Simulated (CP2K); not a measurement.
# CHClInNO (SMILES O=C=[N][InH][Cl]): PBE/TZV2P-MOLOPT-PBE-GTH (core potential)

What is the energy change on altering one bond length of CHClInNO at PBE/TZV2P-MOLOPT-PBE-GTH (core potential)? 

Program for the calculation: CP2K 2026.2.

2 further runs of the same task are left out: 2 that didn't finish. Runs told in other sessions of the task aren't counted.

### 1 The molecule

CHClInNO has 6 atoms, charge 0, and is taken as a singlet. SMILES: `O=C=[N][InH][Cl]`. The coordinates come from a PBE0-D4/def2-TZVP relaxation. This is one conformer, not always the lowest.

Bond lengths: O1–C2 1.166 Å, C2–N3 1.205 Å, N3–In4 2.019 Å, In4–Cl5 2.315 Å, In4–H6 1.687 Å. Angles: O1–C2–N3 176.3°, C2–N3–In4 136.4°, N3–In4–Cl5 111.3°, N3–In4–H6 123.4°, Cl5–In4–H6 125.3°.

### 2 The energy at PBE/TZV2P-MOLOPT-PBE-GTH (core potential)

molecule.xyz reads:

```xyz
6

O      1.628000    -2.320400     0.058100
C      0.896600    -1.470900     0.379300
N      0.136700    -0.626900     0.782100
In    -0.744200     1.027900     0.031300
Cl    -0.127000     1.382000    -2.172000
H     -1.790100     2.008300     0.921200
```

qs.inp reads:

```
&FORCE_EVAL
  METHOD QUICKSTEP
  &DFT
    BASIS_SET_FILE_NAME BASIS_MOLOPT_UZH
    POTENTIAL_FILE_NAME POTENTIAL_UZH
    &QS
      METHOD GPW
      EPS_DEFAULT 1.0E-10
    &END QS
    &MGRID
      CUTOFF 400
      REL_CUTOFF 50
      NGRIDS 4
    &END MGRID
    # no periodic images
    &POISSON
      PERIODIC NONE
      POISSON_SOLVER MULTIPOLE
    &END POISSON
    # SCF settings
    &SCF
      SCF_GUESS ATOMIC
      EPS_SCF 1.0E-06
      MAX_SCF 100
      ADDED_MOS 5
      &DIAGONALIZATION
        ALGORITHM STANDARD
      &END DIAGONALIZATION
      &MIXING
        METHOD BROYDEN_MIXING
        ALPHA 0.3
        NBUFFER 8
      &END MIXING
    &END SCF
    &XC
      &XC_FUNCTIONAL PBE
      &END XC_FUNCTIONAL
    &END XC
    &PRINT
      &MOMENTS
        PERIODIC F
        REFERENCE COM
        MAX_MOMENT 1
      &END MOMENTS
      &MO ON
        ENERGIES T
        OCCUPATION_NUMBERS T
        NDIGITS 6
        &EACH
          QS_SCF 0
        &END EACH
        ADD_LAST NUMERIC
      &END MO
      &HIRSHFELD OFF
      &END HIRSHFELD
    &END PRINT
  &END DFT
  # atoms, cell and kinds
  &SUBSYS
    # box in angstrom
    &CELL
      ABC 10.4 11.3 10.1
      PERIODIC NONE
    &END CELL
    &TOPOLOGY
      COORD_FILE_NAME molecule.xyz
      COORD_FILE_FORMAT XYZ
      &CENTER_COORDINATES
      &END CENTER_COORDINATES
    &END TOPOLOGY
    &KIND O
      BASIS_SET TZV2P-MOLOPT-PBE-GTH-q6
      POTENTIAL GTH-PBE-q6
    &END KIND
    &KIND C
      BASIS_SET TZV2P-MOLOPT-PBE-GTH-q4
      POTENTIAL GTH-PBE-q4
    &END KIND
    &KIND N
      BASIS_SET TZV2P-MOLOPT-PBE-GTH-q5
      POTENTIAL GTH-PBE-q5
    &END KIND
    &KIND In
      BASIS_SET TZV2P-MOLOPT-PBE-GTH-q13
      POTENTIAL GTH-PBE-q13
    &END KIND
    &KIND Cl
      BASIS_SET TZV2P-MOLOPT-PBE-GTH-q7
      POTENTIAL GTH-PBE-q7
    &END KIND
    &KIND H
      BASIS_SET TZV2P-MOLOPT-PBE-GTH-q1
      POTENTIAL GTH-PBE-q1
    &END KIND
  &END SUBSYS
&END FORCE_EVAL

&GLOBAL
  PROJECT qs
  RUN_TYPE ENERGY
  PRINT_LEVEL MEDIUM
&END GLOBAL
```

On the command line:

```
$ OMP_NUM_THREADS=1 cp2k.psmp -i qs.inp -o qs.out
```

The log of the run:

```text
CP2K| version string:                                       CP2K version 2026.2
[...]
 GLOBAL| Method name                                                        CP2K
[...]
 GLOBAL| Run type                                                         ENERGY
[...]
 DFT| Spin restricted Kohn-Sham (RKS) calculation                            RKS
 DFT| Multiplicity                                                             1
[...]
 DFT| Charge                                                                   0
[...]
 FUNCTIONAL| PBE:
 QS| Method:                                                                 GPW
[...]
 QS| Density cutoff [a.u.]:                                                200.0
[...]
 QS| Relative density cutoff [a.u.]:                                        25.0
[...]
                             - Atoms:                                          6
[...]
                             - Spherical basis functions:                    171
[...]
 Number of electrons:                                                         36
[...]
     1 NoMix/Diag. 0.30E+00    1.3     1.41173227      -103.2557734690 -1.03E+02
[...]
    25 Broy./Diag. 0.30E+00    1.6     0.00000049      -103.5509441448 -1.52E-06
  *** SCF run converged in    25 steps ***
[...]
  Overlap energy of the core charge distribution:               0.00000374606448
  Self energy of the core charge distribution:               -204.79113534017682
  Core Hamiltonian energy:                                     59.68092858414465
  Hartree energy:                                              59.96884666182196
  Exchange-correlation energy:                                -18.40958779668922
  Total energy:                                              -103.55094414483497
[...]
                     Mulliken Population Analysis
 #  Atom  Element  Kind  Atomic population                           Net charge
       1     O        1          6.567064                             -0.567064
       2     C        2          3.069719                              0.930281
       3     N        3          5.891193                             -0.891193
       4     In       4         12.004695                              0.995305
       5     Cl       5          7.382633                             -0.382633
       6     H        6          1.084695                             -0.084695
 # Total charge                             36.000000                 -0.000000
[...]
  Dipole moment [Debye]
    X= -0.2140146E+01 Y=  0.2143057E+01 Z=  0.1568641E+01  Total=      3.4107995
 ENERGY| Total FORCE_EVAL ( QS ) energy [hartree]           -103.550944144834972
[...]
```

Wall time 41 s (1 thread of Arm Neoverse V2, shared host); peak memory 1.5 GiB.

### 3 The distorted shape at the same level

gas.inp reads:

```
&GLOBAL
 PROJECT gas
 RUN_TYPE ENERGY
 PRINT_LEVEL MEDIUM
&END GLOBAL

&FORCE_EVAL
 METHOD QS
 &DFT
  BASIS_SET_FILE_NAME BASIS_MOLOPT_UZH
  POTENTIAL_FILE_NAME POTENTIAL_UZH
  &QS
   METHOD GPW
   EPS_DEFAULT 1.0E-10
  &END QS
  &MGRID
   CUTOFF 400
   REL_CUTOFF 50
   NGRIDS 4
  &END MGRID
  &POISSON
   PERIODIC NONE
   POISSON_SOLVER MULTIPOLE
  &END POISSON
  &SCF
   SCF_GUESS ATOMIC
   EPS_SCF 1.0E-06
   MAX_SCF 150
   ADDED_MOS 5
   &DIAGONALIZATION
    ALGORITHM STANDARD
   &END DIAGONALIZATION
   &MIXING
    METHOD BROYDEN_MIXING
    ALPHA 0.4
    NBUFFER 8
   &END MIXING
  &END SCF
  &XC
   &XC_FUNCTIONAL PBE
   &END XC_FUNCTIONAL
  &END XC
  &PRINT
   &MOMENTS
    PERIODIC F
    REFERENCE COM
    MAX_MOMENT 1
   &END MOMENTS
   &MO ON
    ENERGIES T
    OCCUPATION_NUMBERS T
    NDIGITS 6
    &EACH
     QS_SCF 0
    &END EACH
    ADD_LAST NUMERIC
   &END MO
   &HIRSHFELD OFF
   &END HIRSHFELD
  &END PRINT
 &END DFT
 &SUBSYS
  &CELL
   ABC 10.7 11.6 10.4
   PERIODIC NONE
  &END CELL
  &COORD
   O      1.941769    -2.614519    -0.208869
   C      1.210369    -1.765019     0.112331
   N      0.450469    -0.921019     0.515131
   In    -0.430431     0.733781    -0.235669
   Cl     0.186769     1.087881    -2.438969
   H     -1.790100     2.008300     0.921200
  &END COORD
  &TOPOLOGY
   &CENTER_COORDINATES
   &END CENTER_COORDINATES
  &END TOPOLOGY
  &KIND O
   BASIS_SET TZV2P-MOLOPT-PBE-GTH-q6
   POTENTIAL GTH-PBE-q6
  &END KIND
  &KIND C
   BASIS_SET TZV2P-MOLOPT-PBE-GTH-q4
   POTENTIAL GTH-PBE-q4
  &END KIND
  &KIND N
   BASIS_SET TZV2P-MOLOPT-PBE-GTH-q5
   POTENTIAL GTH-PBE-q5
  &END KIND
  &KIND In
   BASIS_SET TZV2P-MOLOPT-PBE-GTH-q13
   POTENTIAL GTH-PBE-q13
  &END KIND
  &KIND Cl
   BASIS_SET TZV2P-MOLOPT-PBE-GTH-q7
   POTENTIAL GTH-PBE-q7
  &END KIND
  &KIND H
   BASIS_SET TZV2P-MOLOPT-PBE-GTH-q1
   POTENTIAL GTH-PBE-q1
  &END KIND
 &END SUBSYS
&END FORCE_EVAL
```

On the command line:

```
$ OMP_NUM_THREADS=1 cp2k.psmp -i gas.inp > gas.out 2>&1
```

The log of the run:

```text
CP2K| version string:                                       CP2K version 2026.2
[...]
 GLOBAL| Method name                                                        CP2K
[...]
 GLOBAL| Run type                                                         ENERGY
[...]
 DFT| Spin restricted Kohn-Sham (RKS) calculation                            RKS
 DFT| Multiplicity                                                             1
[...]
 DFT| Charge                                                                   0
[...]
 FUNCTIONAL| PBE:
 QS| Method:                                                                 GPW
[...]
 QS| Density cutoff [a.u.]:                                                200.0
[...]
 QS| Relative density cutoff [a.u.]:                                        25.0
[...]
                             - Atoms:                                          6
[...]
                             - Spherical basis functions:                    171
[...]
 Number of electrons:                                                         36
[...]
     1 NoMix/Diag. 0.40E+00    1.5     1.31342555      -103.2340671233 -1.03E+02
[...]
    23 Broy./Diag. 0.40E+00    1.9     0.00000054      -103.5203372926  9.46E-07
  *** SCF run converged in    23 steps ***
[...]
  Overlap energy of the core charge distribution:               0.00000367140847
  Self energy of the core charge distribution:               -204.79113534017682
  Core Hamiltonian energy:                                     59.58007134453820
  Hartree energy:                                              60.03536396082551
  Exchange-correlation energy:                                -18.34464092915649
  Total energy:                                              -103.52033729256112
[...]
                     Mulliken Population Analysis
 #  Atom  Element  Kind  Atomic population                           Net charge
       1     O        1          6.564551                             -0.564551
       2     C        2          3.066758                              0.933242
       3     N        3          5.885375                             -0.885375
       4     In       4         12.039493                              0.960507
       5     Cl       5          7.363873                             -0.363873
       6     H        6          1.079949                             -0.079949
 # Total charge                             36.000000                 -0.000000
[...]
  Dipole moment [Debye]
    X= -0.1727263E+01 Y=  0.1788179E+01 Z=  0.1161568E+01  Total=      2.7441323
 ENERGY| Total FORCE_EVAL ( QS ) energy [hartree]           -103.520337292561123
[...]
```

Wall time 42 s (1 thread of Arm Neoverse V2, shared host); peak memory 1.7 GiB.

### 4 Summary of results

At PBE/TZV2P-MOLOPT-PBE-GTH (core potential):

```
                                                          quantity          value
                                         first shape: total energy  -103.55094 Eh
                                        first shape: dipole moment         3.41 D
                                          first shape: HOMO energy       -7.20 eV
                                          first shape: LUMO energy       -2.77 eV
                                        first shape: HOMO–LUMO gap        4.43 eV
                                     distorted shape: total energy  -103.52034 Eh
                                    distorted shape: dipole moment         2.74 D
                                      distorted shape: HOMO energy       -7.33 eV
                                      distorted shape: LUMO energy       -3.75 eV
                                    distorted shape: HOMO–LUMO gap        3.58 eV
energy change with the In4–H6 bond stretched from 1.687 to 2.194 Å       0.833 eV
```

**Reading.** With the In4–H6 bond stretched from 1.687 to 2.194 Å the energy rises by 0.83 eV (80.4 kJ/mol). The first shape isn't relaxed at this level, so the change isn't measured from a minimum.
